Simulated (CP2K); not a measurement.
# C2H4AlFO (SMILES C=C[O][AlH][F]) at PBE/DZVP-MOLOPT-SR-GTH (core potential)

What is the vertical ionisation energy of C2H4AlFO at PBE/DZVP-MOLOPT-SR-GTH (core potential)? 

The calculation is run with CP2K 2026.2.

1 further run of the same task is left out (set aside as unsound or not needed).

## 1. Starting point

C2H4AlFO has 9 atoms, charge 0, and is taken as a singlet. As SMILES, `C=C[O][AlH][F]`. Geometry: relaxed at PBE0-D4/def2-TZVP. This is one conformer, not always the lowest.

Bond lengths: C1–C2 1.325 Å, C2–O3 1.346 Å, O3–Al4 1.684 Å, Al4–F5 1.640 Å, C1–H6 1.083 Å, C1–H7 1.081 Å, C2–H8 1.090 Å, Al4–H9 1.565 Å. Angles: C1–C2–O3 123.2°, C2–O3–Al4 137.8°, O3–Al4–F5 116.4°, C1–C2–H8 121.1°, O3–C2–H8 115.7°, C2–C1–H6 121.4°, C2–C1–H7 119.7°, O3–Al4–H9 123.2°, F5–Al4–H9 120.5°, H6–C1–H7 119.0°.

## 2. A single-point energy at PBE/DZVP-MOLOPT-SR-GTH (core potential)

Input file calc.inp:

```
&GLOBAL
  PROJECT_NAME calc
  RUN_TYPE ENERGY
  PRINT_LEVEL MEDIUM
&END GLOBAL
&FORCE_EVAL
  METHOD QS
  &DFT
    BASIS_SET_FILE_NAME BASIS_MOLOPT
    POTENTIAL_FILE_NAME GTH_POTENTIALS
    &QS
      METHOD GPW
      EPS_DEFAULT 1.0E-10
    &END QS
    ! plane-wave cutoff in Ry
    &MGRID
      CUTOFF 400
      REL_CUTOFF 50
      NGRIDS 4
    &END MGRID
    &POISSON
      PERIODIC NONE
      POISSON_SOLVER MULTIPOLE
    &END POISSON
    &SCF
      SCF_GUESS ATOMIC
      EPS_SCF 1.0E-06
      MAX_SCF 30
      &OT
        MINIMIZER DIIS
        PRECONDITIONER FULL_ALL
      &END OT
      &OUTER_SCF
        EPS_SCF 1.0E-06
        MAX_SCF 5
      &END OUTER_SCF
    &END SCF
    &XC
      &XC_FUNCTIONAL PBE
      &END XC_FUNCTIONAL
    &END XC
    &PRINT
      &MOMENTS
        PERIODIC F
        REFERENCE COM
        MAX_MOMENT 1
      &END MOMENTS
      &MO_CUBES
        NLUMO 1
        NHOMO -1
        WRITE_CUBE F
      &END MO_CUBES
      &HIRSHFELD OFF
      &END HIRSHFELD
    &END PRINT
  &END DFT
  ! atoms, cell and kinds
  &SUBSYS
    &CELL
      ABC 12.6 9.1 11.4
      PERIODIC NONE
    &END CELL
    &COORD
      UNIT bohr
      C     -2.9517522    -0.6804904     2.0860687
      C     -1.3757206    -0.5912953     0.1426743
      O      0.9265327     0.4847148     0.2638058
      Al     3.4030188     0.9813348    -1.6720297
      F      5.8347184     2.4596675    -0.4440856
      H     -2.4522976     0.1233991     3.9005837
      H     -4.7766607    -1.5726301     1.8679943
      H     -1.8878364    -1.4042555    -1.6795886
      H      3.4474274     0.1118718    -4.4981151
    &END COORD
    &TOPOLOGY
      &CENTER_COORDINATES
      &END CENTER_COORDINATES
    &END TOPOLOGY
    &KIND C
      BASIS_SET DZVP-MOLOPT-SR-GTH-q4
      POTENTIAL GTH-PBE-q4
    &END KIND
    &KIND O
      BASIS_SET DZVP-MOLOPT-SR-GTH-q6
      POTENTIAL GTH-PBE-q6
    &END KIND
    &KIND Al
      BASIS_SET DZVP-MOLOPT-SR-GTH-q3
      POTENTIAL GTH-PBE-q3
    &END KIND
    &KIND F
      BASIS_SET DZVP-MOLOPT-SR-GTH-q7
      POTENTIAL GTH-PBE-q7
    &END KIND
    &KIND H
      BASIS_SET DZVP-MOLOPT-SR-GTH-q1
      POTENTIAL GTH-PBE-q1
    &END KIND
  &END SUBSYS
&END FORCE_EVAL
```

The run is started by

```console
$ OMP_NUM_THREADS=1 cp2k.psmp calc.inp > calc.out
```

What it wrote:

```text
CP2K| version string:                                       CP2K version 2026.2
[...]
 GLOBAL| Method name                                                        CP2K
[...]
 GLOBAL| Run type                                                         ENERGY
[...]
 DFT| Spin restricted Kohn-Sham (RKS) calculation                            RKS
 DFT| Multiplicity                                                             1
[...]
 DFT| Charge                                                                   0
[...]
 FUNCTIONAL| PBE:
 QS| Method:                                                                 GPW
[...]
 QS| Density cutoff [a.u.]:                                                200.0
[...]
 QS| Relative density cutoff [a.u.]:                                        25.0
[...]
                             - Atoms:                                          9
[...]
                             - Spherical basis functions:                     85
[...]
 Number of electrons:                                                         28
[...]
     1 OT DIIS     0.15E+00    1.6     0.19457424       -53.0895986806 -5.31E+01
[...]
     4 OT DIIS     0.15E+00    1.7     0.00000015       -56.1299644056 -2.81E-10
  *** SCF run converged in     4 steps ***
[...]
  Overlap energy of the core charge distribution:               0.00000218648667
  Self energy of the core charge distribution:               -143.79244732584726
  Core Hamiltonian energy:                                     41.75201032476853
  Hartree energy:                                              59.83058960046494
  Exchange-correlation energy:                                -13.92011919148198
  Total energy:                                               -56.12996440560913
[...]
                     Mulliken Population Analysis
 #  Atom  Element  Kind  Atomic population                           Net charge
       1     C        1          4.153106                             -0.153106
       2     C        1          3.958895                              0.041105
       3     O        2          6.360476                             -0.360476
       4     Al       3          2.367938                              0.632062
       5     F        4          7.409608                             -0.409608
       6     H        5          0.943233                              0.056767
       7     H        5          0.943635                              0.056365
       8     H        5          0.941447                              0.058553
       9     H        5          0.921662                              0.078338
 # Total charge                             28.000000                 -0.000000
[...]
  Dipole moment [Debye]
    X= -0.8373620E+00 Y= -0.8367569E+00 Z= -0.1425278E+01  Total=      1.8527693
[...]
 HOMO - LUMO gap [eV] :    4.276062
 ENERGY| Total FORCE_EVAL ( QS ) energy [hartree]            -56.129964405609130
[...]
```

Run time: 57 s. Hardware: 1 thread of Arm Neoverse V2, shared host; peak memory 1.1 GiB.

## 3. The doublet cation

Input file molecule.xyz:

```xyz
9

C     -1.562000    -0.360100     1.103900
C     -0.728000    -0.312900     0.075500
O      0.490300     0.256500     0.139600
Al     1.800800     0.519300    -0.884800
F      3.087600     1.301600    -0.235000
H     -1.297700     0.065300     2.064100
H     -2.527700    -0.832200     0.988500
H     -0.999000    -0.743100    -0.888800
H      1.824300     0.059200    -2.380300
```

Input file mol.inp:

```
&GLOBAL
 PROJECT mol
 RUN_TYPE ENERGY
 PRINT_LEVEL MEDIUM
&END

&FORCE_EVAL
 METHOD QUICKSTEP
 &DFT
  BASIS_SET_FILE_NAME BASIS_MOLOPT
  POTENTIAL_FILE_NAME GTH_POTENTIALS
  CHARGE 1
  MULTIPLICITY 2
  UKS T
  ! Quickstep
  &QS
   METHOD GPW
   EPS_DEFAULT 1.0E-10
  &END
  ! plane-wave cutoff in Ry
  &MGRID
   CUTOFF 400
   REL_CUTOFF 50
   NGRIDS 4
  &END
  ! isolated system
  &POISSON
   PERIODIC NONE
   POISSON_SOLVER MULTIPOLE
  &END
  ! self-consistent field
  &SCF
   SCF_GUESS ATOMIC
   EPS_SCF 1.0E-06
   MAX_SCF 40
   &OT
    MINIMIZER DIIS
    PRECONDITIONER FULL_ALL
   &END
   &OUTER_SCF
    EPS_SCF 1.0E-06
    MAX_SCF 10
   &END
  &END
  ! functional
  &XC
   &XC_FUNCTIONAL PBE
   &END
  &END
  ! extra output
  &PRINT
   &MOMENTS
    PERIODIC F
    REFERENCE COM
    MAX_MOMENT 1
   &END
   &MO_CUBES
    NLUMO 5
    NHOMO -1
    WRITE_CUBE F
   &END
   &HIRSHFELD OFF
   &END
  &END
 &END
 ! atoms, cell and kinds
 &SUBSYS
  ! box in angstrom
  &CELL
   ABC 12.6 9.1 11.4
   PERIODIC NONE
  &END
  &TOPOLOGY
   COORD_FILE_NAME molecule.xyz
   COORD_FILE_FORMAT XYZ
   &CENTER_COORDINATES
   &END
  &END
  &KIND C
   BASIS_SET DZVP-MOLOPT-SR-GTH-q4
   POTENTIAL GTH-PBE-q4
  &END
  &KIND O
   BASIS_SET DZVP-MOLOPT-SR-GTH-q6
   POTENTIAL GTH-PBE-q6
  &END
  &KIND Al
   BASIS_SET DZVP-MOLOPT-SR-GTH-q3
   POTENTIAL GTH-PBE-q3
  &END
  &KIND F
   BASIS_SET DZVP-MOLOPT-SR-GTH-q7
   POTENTIAL GTH-PBE-q7
  &END
  &KIND H
   BASIS_SET DZVP-MOLOPT-SR-GTH-q1
   POTENTIAL GTH-PBE-q1
  &END
 &END
&END
```

The run is started by

```console
$ OMP_NUM_THREADS=1 cp2k.psmp -i mol.inp -o mol.out
```

What it wrote, shortened:

```text
CP2K| version string:                                       CP2K version 2026.2
[...]
 GLOBAL| Method name                                                        CP2K
[...]
 GLOBAL| Run type                                                         ENERGY
[...]
 DFT| Spin unrestricted (spin-polarized) Kohn-Sham calculation               UKS
 DFT| Multiplicity                                                             2
[...]
 DFT| Charge                                                                   1
[...]
 FUNCTIONAL| PBE:
 QS| Method:                                                                 GPW
[...]
 QS| Density cutoff [a.u.]:                                                200.0
[...]
 QS| Relative density cutoff [a.u.]:                                        25.0
[...]
                             - Atoms:                                          9
[...]
                             - Spherical basis functions:                     85
[...]
 Number of electrons:                                                         14
[...]
     1 OT DIIS     0.15E+00    2.6     0.10690687       -52.7572495934 -5.28E+01
[...]
     9 OT DIIS     0.15E+00    2.8     0.00000073       -55.7938199080 -6.61E-09
  *** SCF run converged in     9 steps ***
[...]
  Overlap energy of the core charge distribution:               0.00000218648685
  Self energy of the core charge distribution:               -143.79244732584726
  Core Hamiltonian energy:                                     41.40763433344159
  Hartree energy:                                              60.18537652210841
  Exchange-correlation energy:                                -13.59438562415691
  Total energy:                                               -55.79381990796732
[...]
                     Mulliken Population Analysis
 #  Atom  Element  Kind  Atomic population (alpha,beta) Net charge  Spin moment
       1     C        1         2.227333     1.638870     0.133797     0.588463
       2     C        1         1.963046     1.788874     0.248080     0.174172
       3     O        2         3.238511     2.979360    -0.217871     0.259150
       4     Al       3         1.120760     1.116106     0.763134     0.004654
[...]
  Dipole moment [Debye]
    X= -0.7693389E+01 Y= -0.3224129E+01 Z=  0.8172973E+00  Total=      8.3816000
[...]
 HOMO - LUMO gap [eV] :    0.330473
 ENERGY| Total FORCE_EVAL ( QS ) energy [hartree]            -55.793819907967318
[...]
```

Wall time 2.4 min (1 thread of Arm Neoverse V2, shared host); peak memory 1.4 GiB.

## 4. Summary of results

At PBE/DZVP-MOLOPT-SR-GTH (core potential):

| quantity | value |
| --- | --- |
| singlet C2H4AlFO: total energy | -56.12996 Eh |
| singlet C2H4AlFO: dipole moment | 1.85 D |
| singlet C2H4AlFO: HOMO energy | -5.71 eV |
| singlet C2H4AlFO: LUMO energy | -1.43 eV |
| singlet C2H4AlFO: HOMO–LUMO gap | 4.28 eV |
| doublet cation: total energy | -55.79382 Eh |
| doublet cation: HOMO energy (highest over α and β) | -12.89 eV |
| doublet cation: LUMO energy (lowest over α and β) | -12.56 eV |
| doublet cation: ⟨S²⟩ | 0.753 |
| vertical ionisation energy (to the doublet cation) | 9.147 eV |

In words: The vertical ionisation energy comes to 9.15 eV (211 kcal/mol). −ε(HOMO) before ionisation, 5.71 eV, is 3.44 eV below this ionisation energy.
